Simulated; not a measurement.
# Ta2W3: a closer look at a trial structure

This session takes a relaxed cell of Ta2W3 and sets out to compute bands, density of states and charges, tighten the relaxation and test it by its phonons.

Method: DFT PBE, scalar-relativistic, plane waves, PAW.

## Step 1: Starting point

The structure is tetragonal, space group I4/mmm (No. 139). Conventional cell: a = 3.225 Å, b = 3.225 Å, c = 16.196 Å, α = 90.00°, β = 90.00°, γ = 90.00°. W (site symmetry 4/mmm) is surrounded by 8 Ta at 2.79 Å. Around W (site symmetry 4mm) lie 4 W at 2.74 Å and 4 Ta at 2.83 Å.

As a file:

```
CELL_PARAMETERS angstrom
-1.61229 1.61229 8.09789
1.61229 -1.61229 8.09789
1.61229 1.61229 -8.09789
ATOMIC_POSITIONS crystal
Ta 0.59969 0.59969 0.00000
Ta 0.40031 0.40031 0.00000
W 0.00000 0.00000 0.00000
W 0.20288 0.20288 0.00000
W 0.79712 0.79712 0.00000
```

It is the end of an earlier relaxation with the same method, from a generated guess; it is a trial structure. At a tolerance of 0.05 Å it has space group I4/mmm (No. 139); it has 16.84 Å³/atom, an uncorrected energy of -0.11 eV/atom over the elements.

## Step 2: Electronic structure at the relaxed geometry

Contents of input.yaml:

```yaml
crystal:
  lattice:
    - [-1.6122883, 1.6122883, 8.0978854]
    - [1.6122883, -1.6122883, 8.0978854]
    - [1.6122883, 1.6122883, -8.0978854]
  atoms:
    - { symbol: Ta, position: [0.59969, 0.59969, 0.0] }
    - { symbol: Ta, position: [0.40031, 0.40031, 0.0] }
    - { symbol: W, position: [0.0, 0.0, 0.0] }
    - { symbol: W, position: [0.202884, 0.202884, 0.0] }
    - { symbol: W, position: [0.797116, 0.797116, 0.0] }
basis:
  ecutwfc: 420
kpoints:
  mp_grid: { grid: [16, 16, 16] }
  band_path:
    path:
      - [[0.0, 0.0, 0.0], [0.0, 0.0, 0.5], [0.25, 0.25, 0.25], [0.0, 0.5, 0.0], [0.0, 0.0, 0.0], [0.5, 0.5, -0.5], [0.25991019, 0.74008981, -0.25991019]]
      - [[-0.25991019, 0.25991019, 0.25991019], [0.0, 0.0, 0.0]]
      - [[0.0, 0.0, 0.5], [-0.01982039, 0.01982039, 0.5]]
      - [[0.5, 0.5, -0.01982039], [0.5, 0.5, -0.5]]
    npoints: 14
hamiltonian:
  xc: pbe
scf:
  occupations: { method: gaussian, width: 0.1 }
  n_extra_bands: 12
output:
  forces: true
  stress: true
  eigenvalues: true
  populations: true
  dos: { projected: true, de: 0.02, nscf_kmesh: { grid: [20, 20, 20] } }
  bader: true
```

Run with:

```console
> dft run input.yaml --threads 1 --pin off --max-ram 3072MiB --backend cpu --events-out ev --progress --plain --runs-dir out
```

The program printed:

```text
Warning: RAYON_NUM_THREADS=1 ignored (pool sized by the plan → 1); use --threads N
basis.fft_grid_basis auto: the FFT boxes are laid along the combinations [[1, 0, 1], [0, 1, 1], [0, 0, 1]] of the cell's own vectors, 3.225, 3.225 and 8.413 Å long. The dense box has 24×24×60 points. Along the cell's own vectors, as sized, it would have 60×60×60, 6.25 times as many. Of the 16 symmetry operations that the crystal satisfies within crystal.symmetry.tolerance (time reversal apart; of a slab, those that keep its plane) the dense box along the cell's own vectors carries 16, and the one as laid loses 12 of those. basis.fft_grid_basis: typed keeps the cell's own vectors: state it where this run's energies or levels are differenced outside the engine with another run's, or held beside a run that keeps those vectors.
scf.n_extra_bands = 12 over 34 filled bands (N_el = 68.0): the run solves 46 bands
Engine: dft, aarch64-unknown-linux-gnu
Pseudopotentials: kind: paw
Pseudopotential: Ta, paw, valence charge 13, recommended cutoff 420 eV (normal), Ta.paw
Pseudopotential: W, paw, valence charge 14, recommended cutoff 420 eV (normal), W.paw
Functional definition: PBE
  parameter kappa = 0.804
  parameter beta = 0.06672455060314922
  exchange = pbe_x(kappa = kappa, mu = beta*pi^2/3)
  correlation = pbe_c(beta = beta)
Crystal: 5 atoms, lattice volume = 84.201 Å³
Basis set: ecut = 420 eV, 1639 PW (Γ), FFT grids on a1+a3, a2+a3, a3, exchange–correlation on 48×48×120 points (8 copies of the dense FFT grid, shifted against one another)
Bands: 46, of which v1, the nominal top of the filled ones, is band 34 counted from 1 (33 counted from 0)
Symmetry: 16 space group operations
Space group: I4/mmm (ITA 139), of the structure as read, at distance tolerance 4.4e-5 Å
k-points: 349 of 4096
Non-local potential: Ta, projectors of the file, l = 0: 3, l = 1: 2, l = 2: 2, l = 3: 1
Non-local potential: W, projectors of the file, l = 0: 3, l = 1: 2, l = 2: 2, l = 3: 1
PAW form: soft (Blöchl's): semilocal exchange-correlation on the pseudo side does not see the compensation charge
PAW one-centre angular grid: Ta, 590 points (default); XC on 64 Gauss nodes
PAW one-centre angular grid: W, 590 points (default); XC on 64 Gauss nodes
Initial density: superposition of atomic densities (neutral atoms: chi_scale 0, normalization atom), corrected by the library's trained network
Initial wavefunctions: pseudopotential atomic-orbital guess
Functional: x = pbe(κ = 0.804, μ = 0.2195149727645171), c = pbe(β = 0.06672455060314922)
SCF iter   1: F=—  HF=-51019.543414 eV  |F-HF|=—  |Δ(HF+E_count)|=         —  Δρ=4.35e-3  dr2=4.73e-2  ethr=1.77e-3  ⟨swp⟩=5.0  Hψ=61289  notcnv=0  defer=238
preconditioner: auto → Kerker (q_TF=auto, 2.633 Å⁻¹)  [metal: Δε(μ)=0.009 eV  Ē_g=5.699 eV  σ=0.100 eV  W_gap=0.05  n_scr=22 (ndim 8)  ℏωp=21.4 eV  f_vac=0.000  D(μ)=2.30/eV (n_scr^D=12)]
SCF iter   2: F=—  HF=-51019.539725 eV  |F-HF|=—  |Δ(HF+E_count)|=   3.69e-3  Δρ=2.61e-3  dr2=1.82e-2  ethr=6.95e-5  ⟨swp⟩=1.0  Hψ=18846  notcnv=0  defer=318
SCF iter   3: F=—  HF=-51019.537484 eV  |F-HF|=—  |Δ(HF+E_count)|=   2.24e-3  Δρ=2.60e-4  dr2=6.75e-5  ethr=2.67e-5  ⟨swp⟩=2.1  Hψ=17208  notcnv=0  defer=318
SCF iter   4: F=—  HF=-51019.537451 eV  |F-HF|=—  |Δ(HF+E_count)|=   3.31e-5  Δρ=5.63e-5  dr2=5.02e-6  ethr=9.92e-8  ⟨swp⟩=2.5  Hψ=25935  notcnv=0  defer=318
SCF iter   5: F=—  HF=-51019.537450 eV  |F-HF|=—  |Δ(HF+E_count)|=   6.26e-7  Δρ=1.30e-5  dr2=1.29e-7  ethr=7.38e-9  ⟨swp⟩=2.0  Hψ=18140  notcnv=0  defer=318
SCF iter   6: F=-51019.537450 eV  HF=-51019.537450 eV  |F-HF|=1.69e-9  |Δ(HF+E_count)|=   1.85e-8  Δρ=2.01e-6  dr2=3.70e-9  ethr=1.47e-10  ⟨swp⟩=8.9  Hψ=62435  notcnv=0
SCF 1 converged in 6 iterations: F = -51019.537450 eV  dr2 = 3.70e-9
NSCF: frozen V_eff on 130 k-points
NSCF: frozen V_eff on 641 k-points
SCF converged after 6 iterations
Free energy (F): -51019.537450 eV
Harris-Foulkes:  -51019.537450 eV  (|F-HF|=1.69e-9)
Internal energy: -51019.525837 eV  (E = F + TS)
E sigma→0 (E₀):  -51019.531644 eV
Entropy (-TS):   -0.011613 eV (-2.323 meV/atom)
Fermi energy:    20.401860 eV
--- Per-component energies (eV) ---
  E_band       = -472.283042
  E_kinetic    = 2080.479035
  E_local      = -2962.747004  (includes V_loc(G=0)·N_el)
  E_nonlocal   = 32.297462
  E_hartree    = 1051.593551
  E_xc         = -1237.411721
  E_vxc        = -1124.100576  (∫ρ·V_xc dr)
  E_paw        = -42481.084581  (= ΣΔE_a)
  E_vpaw       = -601.399603  (= ΣTr[D̂ρ^β])
  E_aug_tail   = 0.000113  (compensation charges beyond the density's cutoff)
  E_ewald      = -7502.652692
  E_smearing   = -0.011613  (= −TS)
  E_closure    = 0.000000  (closes the sum)
  Σ components = -51019.537450   (vs F -51019.537450, Δ=0.00e0)
--- Forces (eV/Å), atoms counted from 1 ---
  atom   1  Ta     0.00000000    -0.00000000    -0.00018858
  atom   2  Ta     0.00000000    -0.00000000     0.00018858
  atom   3  W     -0.00000000     0.00000000     0.00000000
  atom   4  W     -0.00000000    -0.00000000     0.00601000
  atom   5  W     -0.00000000    -0.00000000    -0.00601000
  max |Σ_I F_I| component: 1.19e-18 eV/Å
--- Stress (GPa, compression-positive) ---
        0.000402      -0.000000       0.000000
       -0.000000       0.000402       0.000000
       -0.000000      -0.000000      -0.038159
  P = ⅓ Tr σ = -0.0125 GPa (-0.125 kbar)
--- Band table (eV; the first three rows and the last of 349) ---
  k-point 0: bands = ["-53.0102", "-52.8943", "-52.7053", "-46.7333", "-46.7296", "-17.4272", "-17.3782", "-17.3782", "-17.0782", "-17.0043", "-16.9304", "-16.9304", "-16.8963", "-16.8963", "-13.3837", "-13.1968", "-13.1547", "-13.1547", "-13.1334", "-13.1334", "11.8661", "14.8791", "15.1026", "16.0963", "16.3398", "16.4348", "16.5327", "19.8348", "20.0344", "20.0744", "20.0744", "20.1981", "20.4686", "20.4686", "20.6708", "20.6708", "21.5312", "22.5237", "23.5991", "23.6713", "23.9808", "23.9808", "24.2260", "24.2260", "24.5057", "25.1153"]
  k-point 1: bands = ["-53.0075", "-52.8960", "-52.7047", "-46.7326", "-46.7288", "-17.4339", "-17.3886", "-17.3851", "-17.0750", "-16.9919", "-16.9367", "-16.9340", "-16.9126", "-16.9005", "-13.3752", "-13.1994", "-13.1637", "-13.1570", "-13.1494", "-13.1414", "12.0476", "14.9543", "15.1670", "16.2081", "16.4480", "16.5469", "16.6432", "19.4682", "19.4750", "19.9316", "19.9683", "20.1426", "20.3753", "20.4902", "20.9795", "21.1310", "22.1921", "22.7795", "22.9632", "23.1962", "23.4765", "23.6751", "24.0383", "24.2744", "24.4683", "25.1111"]
  k-point 2: bands = ["-52.9997", "-52.9007", "-52.7030", "-46.7306", "-46.7265", "-17.4522", "-17.4182", "-17.3978", "-17.0695", "-16.9624", "-16.9588", "-16.9555", "-16.9414", "-16.9114", "-13.3540", "-13.2048", "-13.1908", "-13.1894", "-13.1676", "-13.1640", "12.5675", "15.1900", "15.3721", "16.5371", "16.7554", "16.8771", "16.9564", "18.9630", "18.9932", "19.3472", "19.5854", "19.8586", "20.1559", "20.7192", "21.2492", "21.4962", "21.8192", "21.8908", "23.1177", "23.5986", "23.6991", "24.0366", "24.2005", "24.3703", "24.4135", "25.0431"]
  k-point 348: bands = ["-53.0102", "-52.8943", "-52.7053", "-46.7334", "-46.7295", "-17.4323", "-17.3787", "-17.3787", "-17.0433", "-17.0344", "-16.9167", "-16.9167", "-16.9096", "-16.9096", "-13.3648", "-13.2160", "-13.1544", "-13.1544", "-13.1337", "-13.1337", "12.6553", "12.8735", "15.7672", "15.7934", "16.8766", "16.9048", "17.3987", "18.0599", "20.0259", "20.0259", "20.3378", "20.3378", "20.3855", "20.9599", "21.4251", "21.4251", "22.0811", "22.0811", "22.2639", "22.4853", "23.5922", "23.8596", "24.1102", "24.2353", "24.4538", "25.3778"]
--- Löwdin populations: 5 sites ---
  site symbol       q [e]
     0     Ta     12.8878
     1     Ta     12.8878
     2      W     13.9316
     3      W     13.8720
     4      W     13.8720
  spilling = 0.008071 (of n_electrons = 68.000000)
--- Bader charges: 5 sites ---
  site symbol  charge [e]  shift [e]
     0     Ta      0.6422     0.0001
     1     Ta      0.6422     0.0001
     2      W     -0.6458     0.0002
     3      W     -0.3193     0.0000
     4      W     -0.3193     0.0000
  estimated error of the sums over rays = 8.3e-4 e
```

It took 3.8 min on 1 thread of Arm Neoverse V2, shared host; peak memory 1.6 GiB.

Site by site:

| atom | Löwdin electrons | Bader charge (e) | Bader volume (Å³) |
| --- | --- | --- | --- |
| Ta1 | 12.89 | +0.64 | 15.0 |
| Ta2 | 12.89 | +0.64 | 15.0 |
| W3 | 13.93 | -0.65 | 18.8 |
| W4 | 13.87 | -0.32 | 17.7 |
| W5 | 13.87 | -0.32 | 17.7 |

The Löwdin counts miss 0.55 of the 68 electrons, which the atomic orbitals do not span, so they are no charges.

bands.tsv at the labelled points (eV, zero at the Fermi level; the bands nearest the Fermi level):

```
point  band 30  band 31  band 32  band 33  band 34  band 35  band 36  band 37
    Γ    -0.33    -0.33    -0.20     0.07     0.07     0.27     0.27     1.13
    X    -2.20    -1.41    -1.20     0.25     0.34     1.40     2.96     3.10
    P    -1.88    -1.88    -0.55    -0.55     1.06     1.06     2.98     3.07
    N    -1.50    -0.55    -0.54    -0.42     0.34     0.75     1.14     1.34
    Γ    -0.33    -0.33    -0.20     0.07     0.07     0.27     0.27     1.13
    M    -0.38    -0.06    -0.06    -0.02     0.56     1.02     1.02     1.68
    S    -1.12    -1.10    -1.06     0.50     0.63     0.69     0.77     1.73
   S0    -1.12    -1.10    -1.06     0.50     0.63     0.69     0.77     1.73
    Γ    -0.33    -0.33    -0.20     0.07     0.07     0.27     0.27     1.13
    X    -2.20    -1.41    -1.20     0.25     0.34     1.40     2.96     3.10
    R    -2.05    -1.42    -1.21     0.20     0.29     1.32     2.93     3.11
    G    -2.05    -1.42    -1.21     0.20     0.29     1.32     2.93     3.11
    M    -0.38    -0.06    -0.06    -0.02     0.56     1.02     1.02     1.68
```

States per cell in windows of 1 eV, from dos.tsv and pdos.tsv (zero at the Fermi level):

```
from  to  total  Ta 5d  W 6s  W 5d
  -8  -7   0.33   0.00  0.18  0.00
  -7  -6   0.58   0.02  0.30  0.03
  -6  -5   1.31   0.17  0.50  0.28
  -5  -4   3.53   0.85  0.59  1.60
  -4  -3   4.60   1.39  0.32  2.54
  -3  -2   5.12   1.49  0.05  3.43
  -2  -1   6.68   2.21  0.17  3.95
  -1   0   5.79   1.77  0.28  3.16
   0   1   1.77   0.53  0.07  0.86
   1   2   3.24   1.30  0.05  1.72
   2   3   5.01   1.89  0.06  2.92
   3   4   7.29   2.26  0.19  4.63
```

The solved bands begin to run out at 4.4 eV, so nothing above is shown.

A further 40 or so states lie below the table's range.

## Step 3: A further run, with the input changed

Contents of input.yaml:

```yaml
crystal:
  lattice:
    - [-1.6122883, 1.6122883, 8.0978854]
    - [1.6122883, -1.6122883, 8.0978854]
    - [1.6122883, 1.6122883, -8.0978854]
  atoms:
    - { symbol: Ta, position: [0.59969, 0.59969, 0.0] }
    - { symbol: Ta, position: [0.40031, 0.40031, 0.0] }
    - { symbol: W, position: [0.0, 0.0, 0.0] }
    - { symbol: W, position: [0.202884, 0.202884, 0.0] }
    - { symbol: W, position: [0.797116, 0.797116, 0.0] }
basis:
  ecutwfc: 420
kpoints:
  mp_grid: { grid: [16, 16, 16] }
hamiltonian:
  xc: pbe
scf:
  Occupations: { method: gaussian, width: 0.1 }
  max_iter: 75
output:
  forces: true
  eigenvalues: true
  stress: true
```

Run with:

```console
> dft run input.yaml --threads 1 --pin off --max-ram 3072MiB --backend cpu --events-out ev --progress --plain --runs-dir out
```

The program printed:

```text
Error: YAML parse error: error: line 19 column 3: unknown field `Occupations`, expected one of max_iter, algorithm, n_extra_bands, self_checks, convergence, lower_state_search, omitted_lower_state_checks, lower_solution_reach, mixing, occupations, eigensolver, initial_density, exx
  --> <input>:19:3
   |
17 |   xc: pbe
18 | scf:
19 |   Occupations: { method: gaussian, width: 0.1 }
   |   ^ unknown field `Occupations`, expected one of max_iter, algorithm, n_extra_bands, self_checks, convergence, lower_state_search, omitted_lower_state_checks, lower_solution_reach, mixing, occupations, eigensolver, initial_density, exx
20 |   max_iter: 75
21 | output:
   |
```

Wall time 0.02 s (1 thread of Arm Neoverse V2, shared host); peak memory 0.021 GiB.

## Step 4: Why it ended so

The run ended at the input check. Its message: «line 19 column 3: unknown field `Occupations`, expected one of max_iter, algorithm, n_extra_bands, self_checks, convergence, ...»

The parser met a name that isn't among its keywords: a slip in spelling.

Remedy: write the keyword in its listed form.

[end of part 1 of 3]
